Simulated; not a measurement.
# BaO (rocksalt type): how the settings move a single-point run

How sensitive is a single-point run of BaO (rocksalt type) to its settings? A reference run comes first, then one run with altered input.

Program: an electronic-structure code. Level of theory: reference: DFT, LDA, all-electron PAW with datasets made for the crystal, scalar-relativistic. These are calculated values, not measurements.

**1. The starting structure**

It takes space group Fm-3m (No. 225, cubic). The conventional cell has a = 4.101 Å, b = 4.101 Å, c = 4.101 Å, α = 90.00°, β = 90.00°, γ = 90.00°. Ba (site symmetry m-3m) is surrounded by 6 O at 2.05 Å. O (site symmetry m-3m) has 6 Ba at 2.05 Å in its first shell of neighbours.

Structure file:

```
Ba O
1.0
     0.00000    2.05067    2.05067
     2.05067    0.00000    2.05067
     2.05067    2.05067    0.00000
Ba O
1 1
Direct
  0.00000 0.00000 0.00000
  0.50000 0.50000 0.50000
```

**2. Baseline**

File input.yaml:

```yaml
crystal:
  lattice:
    - [0.0, 2.050674118, 2.050674118]
    - [2.050674118, 0.0, 2.050674118]
    - [2.050674118, 2.050674118, 0.0]
  atoms:
    - { symbol: Ba, position: [0.0, 0.0, 0.0] }
    - { symbol: O, position: [0.5, 0.5, 0.5] }
kpoints:
  mp_grid: { grid: [12, 12, 12] }
scf:
  occupations: { method: fermi_dirac, width: 0.08 }
hamiltonian:
  xc: lda
  pseudopotentials: { kind: all_electron, datasets: crystal }
output:
  forces: true
  stress: true
  eigenvalues: true
```

Started as:

```bash
$ dft run input.yaml --threads 1 --pin off --max-ram 2048MiB --backend cpu --events-out ev --progress --plain --runs-dir out
```

Excerpt of the output:

```text
[...]
Basis set: ecut = 780 eV, 869 PW (Γ)
[...]
k-points: 72 of 1728
[...]
SCF iter   1: F=—  HF=-223231.456357 eV  |F-HF|=—  |Δ(HF+E_count)|=         —  Δρ=2.92e-1  dr2=1.20e1  ethr=7.54e-2  ⟨swp⟩=2.2  Hψ=5247  notcnv=0
preconditioner: auto → none  [metal: Δε(μ)=0.113 eV  Ē_g=20.755 eV  σ=0.080 eV  W_gap=0.34  n_scr=8 (ndim 8)  ℏωp=35.8 eV  f_vac=0.000  D(μ)=0.26/eV (n_scr^D=0)  sad-step TF]
[...]
SCF iter   2: F=—  HF=-223228.142368 eV  |F-HF|=—  |Δ(HF+E_count)|=    3.31e0  Δρ=5.34e-2  dr2=3.22e-1  ethr=2.26e-3  ⟨swp⟩=3.8  Hψ=4022  notcnv=0  defer=15
[...]
SCF iter   7: F=—  HF=-223228.029992 eV  |F-HF|=—  |Δ(HF+E_count)|=   9.76e-8  Δρ=7.73e-5  dr2=4.64e-7  ethr=1.98e-7  ⟨swp⟩=3.8  Hψ=2515  notcnv=0  defer=2
SCF iter   8: F=-223228.029992 eV  HF=-223228.029992 eV  |F-HF|=4.71e-8  |Δ(HF+E_count)|=   4.02e-8  Δρ=2.30e-5  dr2=5.58e-8  ethr=2.90e-9  ⟨swp⟩=3.2  Hψ=1922  notcnv=0  defer=1
[...]
SCF converged after 8 iterations
Free energy (F): -223228.029992 eV
[...]
E sigma→0 (E₀):  -223228.020375 eV
[...]
Fermi energy:    34.262574 eV
[...]
  P = ⅓ Tr σ = 358.0619 GPa (3580.619 kbar)
[...]
```

It took 4.7 s on 1 thread of AMD EPYC 9R45 (Zen 5), shared host; peak memory 0.65 GiB.

**3. Changed: occupations.method tetrahedron_uncorrected, width left out**

input.yaml, as its differences from that of step 2:

```diff
@@ -11,3 +11,3 @@
 scf:
-  occupations: { method: fermi_dirac, width: 0.08 }
+  occupations: { method: tetrahedron_uncorrected }
 hamiltonian:
```

Started as:

```bash
$ dft run input.yaml --threads 1 --pin off --max-ram 2048MiB --backend cpu --events-out ev --progress --plain --runs-dir out
```

Output:

```text
hamiltonian.pseudopotentials.datasets: crystal makes datasets for this crystal and solves the spheres of its atoms anew in each pass: cutoff 780.0 eV, the density's 3120.0 eV; for an error of 0.50 meV an atom under PBE, 1.0 meV for the cell; an energy difference from a run of another recipe may be off by several times the error for the cell, under r2SCAN by more, where some 0.1 meV an atom stays at smaller errors; O in spheres of 0.889 Å, 6 of its electrons in bands; Ba in spheres of 1.154 Å, 10 of its electrons in bands, 10 on its site; only band paths and densities of states list, in semicore columns, the levels of the semicore shells that are solved separately: 4d of Ba
Engine: dft
Pseudopotentials: kind: all_electron
Pseudopotential: Ba, paw, valence charge 20, recommended cutoff 780 eV (normal), Koelling and Harmon's equation, gaussian nucleus
Pseudopotential: O, paw, valence charge 6, recommended cutoff 780 eV (normal), Koelling and Harmon's equation, gaussian nucleus
Functional definition: SPW92
  exchange = slater_x
  correlation = pw_c
davidson cushion auto → on  (no smearing: the cushion is to keep the highest requested band from converging to the state above it; pin scf.eigensolver.cushion to override)
Crystal: 2 atoms, lattice volume = 17.247 Å³
Basis set: ecut = 780 eV, 869 PW (Γ)
Bands: 12, of which v1, the nominal top of the filled ones, is band 8 counted from 1 (7 counted from 0)
Symmetry: 48 space group operations
Space group: Fm-3m (ITA 225), of the structure as read, at distance tolerance 2.6e-5 Å
k-points: 72 of 1728
Non-local potential: Ba, projectors of the file, l = 0: 2, l = 1: 2, l = 3: 2
Non-local potential: O, projectors of the file, l = 0: 1, l = 1: 2
PAW form: soft (Blöchl's): semilocal exchange-correlation on the pseudo side does not see the compensation charge
PAW one-centre angular grid: Ba, 194 points (default); XC on its mesh's 1791 points in the sphere
PAW one-centre angular grid: O, 110 points (default); XC on its mesh's 1905 points in the sphere
Initial density: superposition of atomic densities (neutral atoms: chi_scale 0, normalization atom)
Initial wavefunctions: pseudopotential atomic-orbital guess
Functional: x = slater, c = lda
iter 1 solved again at ethr=7.61e-2 eV; its pass at ethr=1.00e-1 eV (dr2=1.22e1 eV) is discarded
SCF iter   1: F=—  HF=-223231.449625 eV  |F-HF|=—  |Δ(HF+E_count)|=         —  Δρ=2.93e-1  dr2=1.20e1  ethr=7.61e-2  ⟨swp⟩=2.3  Hψ=5728  notcnv=0
preconditioner: auto → none  [metal: no gap  n_scr=8 (ndim 8)  ℏωp=35.8 eV  f_vac=0.000  sad-step TF]
iter 2 solved again at ethr=2.63e-3 eV; its pass at ethr=7.53e-2 eV (dr2=4.21e-1 eV) is discarded
SCF iter   2: F=—  HF=-223228.084266 eV  |F-HF|=—  |Δ(HF+E_count)|=    3.37e0  Δρ=5.35e-2  dr2=3.22e-1  ethr=2.63e-3  ⟨swp⟩=3.8  Hψ=4615  notcnv=0
eigensolver tolerance schedule: the retry pair's looser diagonalisation over-reported the residual by 0.31 of it (diagonalisation noise at 0.32 of the residual, at the tolerance the schedule requests for it); recorded, not acted on — ethr = c·dr2/N_el stays at c = 1.0e-1
SCF iter   3: F=—  HF=-223227.986484 eV  |F-HF|=—  |Δ(HF+E_count)|=   9.78e-2  Δρ=3.09e-2  dr2=4.78e-2  ethr=2.01e-3  ⟨swp⟩=3.3  Hψ=2322  notcnv=0  defer=3
SCF iter   4: F=—  HF=-223227.979186 eV  |F-HF|=—  |Δ(HF+E_count)|=   7.30e-3  Δρ=1.28e-2  dr2=2.25e-2  ethr=2.99e-4  ⟨swp⟩=3.0  Hψ=2333  notcnv=0
SCF iter   5: F=—  HF=-223227.970384 eV  |F-HF|=—  |Δ(HF+E_count)|=   8.80e-3  Δρ=3.76e-3  dr2=1.95e-3  ethr=1.41e-4  ⟨swp⟩=3.3  Hψ=2591  notcnv=0  defer=15
SCF iter   6: F=—  HF=-223227.970072 eV  |F-HF|=—  |Δ(HF+E_count)|=   3.12e-4  Δρ=5.63e-4  dr2=1.62e-5  ethr=1.22e-5  ⟨swp⟩=3.8  Hψ=2551  notcnv=0  defer=2
SCF iter   7: F=—  HF=-223227.970070 eV  |F-HF|=—  |Δ(HF+E_count)|=   1.63e-6  Δρ=8.31e-5  dr2=3.38e-7  ethr=1.01e-7  ⟨swp⟩=4.1  Hψ=3425  notcnv=0  defer=1
SCF iter   8: F=—  HF=-223227.970070 eV  |F-HF|=—  |Δ(HF+E_count)|=   1.28e-7  Δρ=2.84e-5  dr2=9.46e-8  ethr=2.11e-9  ⟨swp⟩=3.4  Hψ=2604  notcnv=0  defer=2
SCF iter   9: F=-223227.970070 eV  HF=-223227.970070 eV  |F-HF|=2.68e-9  |Δ(HF+E_count)|=   4.04e-8  Δρ=4.42e-6  dr2=2.69e-9  ethr=5.91e-10  ⟨swp⟩=3.4  Hψ=2390  notcnv=0  defer=1
SCF 1 converged in 9 iterations: F = -223227.970070 eV  dr2 = 2.69e-9
  Residual-converged pass: ⟨swp⟩=4.4  Hψ=2921  notcnv=0  max |occ|·‖R‖ = 5.2e-6 eV (tolerance 5.3e-6 eV)  dr2=2.78e-9  dr2_onsite=2.85e-9  max |Δocc| = 1.5e-10
SCF converged after 9 iterations
Free energy (F): -223227.970070 eV
Harris-Foulkes:  -223227.970070 eV  (|F-HF|=2.68e-9)
Internal energy: -223227.970008 eV  (E = F + TS)
E sigma→0 (E₀):  -223227.970070 eV
Entropy (-TS):   -0.000062 eV (-0.031 meV/atom)
Past the cutoff: the bands carry plane waves up to 1.75 times it, of which those up to 1.5 times it add -0.000069 eV an atom, each by itself; the spheres take 0.000092 eV an atom off the energy for waves past 1.75 times it
By the cutoff:   a pressure is off by up to 0.007 GPa (1.2 times the spheres' own share and the shells' term, over an atom's volume, and 0.004 GPa: a bound that held against runs at twice the plane waves)
Past the cutoffs: a stress includes 0.0023 GPa for waves and charges beyond them, in addition to the slope of what the spheres take
In the spheres:  the bands' charges fall short by 2.0e-6 e at most (sound up to 1e-3), those of shells solved beside the bands by 1.4e-8 e (sound up to 5e-4)
Fermi energy:    34.240664 eV
--- Per-component energies (eV) ---
  The terms above E_closure are by the made datasets' own strengths, without shells solved beside the bands.
--- Forces (eV/Å), atoms counted from 1 ---
  atom   1  Ba    -0.00000000     0.00000000     0.00000000
  atom   2  O      0.00000000    -0.00000000     0.00000000
  max |Σ_I F_I| component: 1.60e-29 eV/Å
--- Stress (GPa, compression-positive) ---
      358.872858      -0.000000       0.000000
       -0.000000     358.872858       0.000000
        0.000000      -0.000000     358.872858
  P = ⅓ Tr σ = 358.8729 GPa (3588.729 kbar)
  It holds what live shells' own plane waves past their cutoff add
--- Band table (eV; the first three rows and the last of 72) ---
  k-point 0: bands = ["1.5373", "19.0558", "23.2180", "23.2180", "23.2180", "31.5943", "31.5943", "31.5943", "37.0028", "37.0028"]
  k-point 1: bands = ["1.7059", "18.2380", "23.2390", "23.2390", "23.6271", "31.1214", "31.1214", "31.2166", "36.0738", "37.2716"]
  k-point 2: bands = ["2.2088", "16.4254", "23.3170", "23.3170", "24.2284", "29.9887", "29.9887", "30.4495", "35.6758", "38.0074"]
  k-point 71: bands = ["8.1569", "10.7956", "16.2685", "16.2685", "25.7320", "27.3385", "34.1343", "34.1343", "37.9192", "37.9192"]
```

Wall time 4.8 s (1 thread of AMD EPYC 9R45 (Zen 5), shared host); peak memory 0.66 GiB.

Changing the smearing moves the energy by +25.2 meV/atom (σ→0 values), and the pressure goes from 358.1 to 358.9 GPa. Cost: 9 SCF cycles against 8.

**4. Comparison**

```
                                                          run     ending         energy change  pressure (GPa)  gap (eV)  force (eV/Å)  cycles   time
                                                    reference  converged                     0           358.1      0.00          0.00       8  4.7 s
1: occupations.method tetrahedron_uncorrected, width left out  converged  +25.2 meV/atom (σ→0)           358.9      0.00          0.00       9  4.8 s
```

Residual by cycle in the longest SCF loop of each run; runs are numbered as in the table. The quantity is the density residual dr2, in eV.

```
cycle  reference    run 1
    1         12       12
    2      0.322    0.322
    3     0.0476   0.0478
    4     0.0223   0.0225
    5    0.00255  0.00195
    6     3.2e-5   1.6e-5
    7     4.6e-7   3.4e-7
    8     5.6e-8   9.5e-8
    9          -   2.7e-9
```

Changing the smearing moves the energy by +25.2 meV/atom (σ→0 values), and the pressure goes from 358.1 to 358.9 GPa. Cost: 9 SCF cycles against 8. The structure is not at rest: the sound run finds 358 GPa, so these are no properties of the relaxed crystal. 
